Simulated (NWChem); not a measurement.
```
                    SMILES    formula  geometry optimised at
-  -----------------------  ---------  ---------------------
A                 FC=C(F)F      C2HF3          PBE0/def2-SVP
B           C=C[Si@H](F)Cl  C2H4ClFSi          PBE0/def2-SVP
C                 CC(=C)Br     C3H5Br          PBE0/def2-SVP
D  [Al]([NH2])([CH3])[NH2]    CH7AlN2          PBE0/def2-SVP
```

### Question
Rank by dipole moment, lowest first, as NWChem gives it at B3LYP/aug-pcseg-1. Flexible species stand in one conformer each, which need not be the lowest.

### Answer
D (0.51 D), A (1.22 D), C (1.71 D), B (2.21 D)
